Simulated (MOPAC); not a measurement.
**C2H4Cl2Si (SMILES ClC1C[SiH]1Cl) at PM7 (COSMO water)**

We compute a geometry optimisation of C2H4Cl2Si. 

The results are computed with MOPAC 23.2.5.

6 further runs of the same task are left out: 3 that didn't finish, 3 set aside as unsound or not needed.

### 1 The molecule

C2H4Cl2Si: 9 atoms, total charge 0, spin state singlet. SMILES: `ClC1C[SiH]1Cl`. Geometry: relaxed at GFN2-xTB. The run starts from this shape.

Bond lengths: Cl1–C2 1.768 Å, C2–C3 1.539 Å, C2–Si4 1.896 Å, C3–Si4 1.883 Å, Si4–Cl5 2.001 Å, C2–H6 1.084 Å, C3–H7 1.082 Å, C3–H8 1.081 Å, Si4–H9 1.443 Å. Some angles: Cl1–C2–C3 115.7°, Cl1–C2–Si4 122.1°, C3–C2–Si4 65.5°, C2–C3–Si4 66.4°, C2–Si4–C3 48.1°, C2–Si4–Cl5 117.9°, C3–Si4–Cl5 119.5°, Cl1–C2–H6 108.6°, C3–C2–H6 116.0°, Si4–C2–H6 122.5°.

### 2 A geometry optimisation at PM7 (COSMO water)

Input file mol.xyz:

```xyz
9
C2H4Cl2Si, PM7
Cl    -1.040720    -1.744180     1.310130
C     -0.276880    -0.216230     0.855060
C      0.925280    -0.329350    -0.098940
Si    -0.546630     0.576170    -0.846360
Cl    -0.516470     2.573590    -0.964740
H     -0.118030     0.370680     1.752140
H      1.818330     0.192950     0.219100
H      1.156960    -1.331870    -0.429110
H     -1.401850    -0.091760    -1.797270
```

Input file calc.mop:

```
PM7 EPS=78.4 BFGS GNORM=0.1 CHARGE=0 CYCLES=200 THREADS=1 AUX(PRECISION=6)
C2H4Cl2Si, PM7

Cl -1.04072 1 -1.74418 1  1.31013 1
C  -0.27688 1 -0.21623 1  0.85506 1
C   0.92528 1 -0.32935 1 -0.09894 1
Si -0.54663 1  0.57617 1 -0.84636 1
Cl -0.51647 1  2.57359 1 -0.96474 1
H  -0.11803 1  0.37068 1  1.75214 1
H   1.81833 1  0.19295 1  0.21910 1
H   1.15696 1 -1.33187 1 -0.42911 1
H  -1.40185 1 -0.09176 1 -1.79727 1
```

On the command line:

```bash
$ obabel mol.xyz -omop -xk "PM7 EPS=78.4 BFGS GNORM=0.1 CHARGE=0 CYCLES=200 THREADS=1 AUX(PRECISION=6)" -O calc.mop
$ mopac calc.mop
```

calc.out:

```text
MOPAC v23.2.5
PM7 CALCULATION RESULTS
[...]
 *  GNORM      - EXIT WHEN GRADIENT NORM DROPS BELOW 0.100
[...]
           Empirical Formula: C2 H4 Cl2 Si  =     9 atoms
      MOLECULAR POINT GROUP   :   C1
[...]
 CYCLE:     1 TIME:   0.023 TIME LEFT:  2.00D  GRAD.:    17.577 HEAT: -45.27006
[...]
 CYCLE:    38 TIME:   0.043 TIME LEFT:  2.00D  GRAD.:     0.578 HEAT: -46.10299
[...]
     SCF FIELD WAS ACHIEVED
[...]
          FINAL HEAT OF FORMATION =        -46.10299 KCAL/MOL =    -192.89489 KJ/MOL
          VAN DER WAALS AREA      =        140.19 SQUARE ANGSTROMS
          DIELECTRIC ENERGY       =         -0.25730 EV
          COSMO AREA              =        140.19 SQUARE ANGSTROMS
          COSMO VOLUME            =        135.33 CUBIC ANGSTROMS
          GRADIENT NORM           =          0.59208          =       0.19736 PER ATOM
          IONIZATION POTENTIAL    =         10.219359 EV
          HOMO LUMO ENERGIES (EV) =        -10.219 -0.665
          NO. OF FILLED LEVELS    =         15
          MOLECULAR WEIGHT        =        127.0451         POINT GROUP:  C1
[...]
                             CARTESIAN COORDINATES
   1   Cl       -1.130984404    -1.694028356     1.202404193
   2    C       -0.229265254    -0.226921209     0.848047792
   3    C        0.909050366    -0.342682899    -0.077130567
   4   Si       -0.548129404     0.561889804    -0.821427728
   5   Cl       -0.497510408     2.566716198    -0.941538786
   6    H       -0.179949253     0.392789290     1.772683707
   7    H        1.840078964     0.232035251     0.131462401
   8    H        1.220725251    -1.323275800    -0.494760467
   9    H       -1.382081583    -0.102054117    -1.801315436
           Empirical Formula: C2 H4 Cl2 Si  =     9 atoms
      MOLECULAR POINT GROUP   :   C1
[...]
              NET ATOMIC CHARGES AND DIPOLE CONTRIBUTIONS
  ATOM NO.   TYPE          CHARGE      No. of ELECS.   s-Pop       p-Pop       d-Pop
    1         Cl          -0.122693        7.1227     1.98260     5.13436     0.00574
    2          C          -0.094446        4.0944     1.09947     2.99497
    3          C          -0.344288        4.3443     1.06270     3.28159
    4         Si           0.050771        3.9492     0.76537     2.98349     0.20038
    5         Cl          -0.247437        7.2474     1.97767     5.26755     0.00221
    6          H           0.224484        0.7755     0.77552
    7          H           0.221433        0.7786     0.77857
    8          H           0.220502        0.7795     0.77950
    9          H           0.091673        0.9083     0.90833
 DIPOLE           X         Y         Z       TOTAL
 POINT-CHG.     2.172    -2.022     0.687     3.046
 HYBRID         0.311     0.753     0.181     0.835
 SUM            2.483    -1.268     0.868     2.921
[...]
 * JOB ENDED NORMALLY *
[...]
```

Wall time 1.4 s (1 thread of Arm Neoverse N1, shared host).

The path in brief:

```
step  energy from the first frame kept (eV)  largest force (eV/Å)
   0                                 0.0000                0.4090
   2                                -0.0316                0.1610
   4                                -0.0341                0.0426
   6                                -0.0352                0.0303
   8                                -0.0356                0.0175
  10                                -0.0360                0.0113
  12                                -0.0360                0.0114
  14                                -0.0360                0.0116
  16                                -0.0360                0.0419
  18                                -0.0360                0.0274
  20                                -0.0360                0.0179
  22                                -0.0360                0.0201
  24                                -0.0361                0.0190
  26                                -0.0361                0.0161
  28                                -0.0361                0.0163
  30                                -0.0361                0.0158
  32                                -0.0361                0.0159
  34                                -0.0361                0.0159
  36                                -0.0361                0.0160
  37                                -0.0361                0.0160
```

After the run. Bond lengths: Cl1–C2 1.758 Å, C2–C3 1.471 Å, C2–Si4 1.874 Å, C3–Si4 1.870 Å, Si4–Cl5 2.009 Å, C2–H6 1.114 Å, C3–H7 1.114 Å, C3–H8 1.110 Å, Si4–H9 1.448 Å. Some angles: Cl1–C2–C3 117.2°, Cl1–C2–Si4 116.3°, C3–C2–Si4 66.7°, C2–C3–Si4 67.0°, C2–Si4–C3 46.3°, C2–Si4–Cl5 118.0°, C3–Si4–Cl5 119.1°, Cl1–C2–H6 108.6°, C3–C2–H6 122.1°, Si4–C2–H6 120.8°.

### 3 What came out

At PM7 (COSMO water):

| quantity | value |
| --- | --- |
| dipole moment | 2.92 D |
| HOMO energy | -10.22 eV |
| LUMO energy | -0.67 eV |
| HOMO–LUMO gap | 9.55 eV |
| heat of formation | -46.1 kcal/mol |

**Reading.** At the final geometry: Bond lengths: Cl1–C2 1.758 Å, C2–C3 1.471 Å, C2–Si4 1.874 Å, C3–Si4 1.870 Å, Si4–Cl5 2.009 Å, C2–H6 1.114 Å, C3–H7 1.114 Å, C3–H8 1.110 Å, Si4–H9 1.448 Å. Some angles: Cl1–C2–C3 117.2°, Cl1–C2–Si4 116.3°, C3–C2–Si4 66.7°, C2–C3–Si4 67.0°, C2–Si4–C3 46.3°, C2–Si4–Cl5 118.0°, C3–Si4–Cl5 119.1°, Cl1–C2–H6 108.6°, C3–C2–H6 122.1°, Si4–C2–H6 120.8°. The optimisation stopped short of its gradient threshold. 
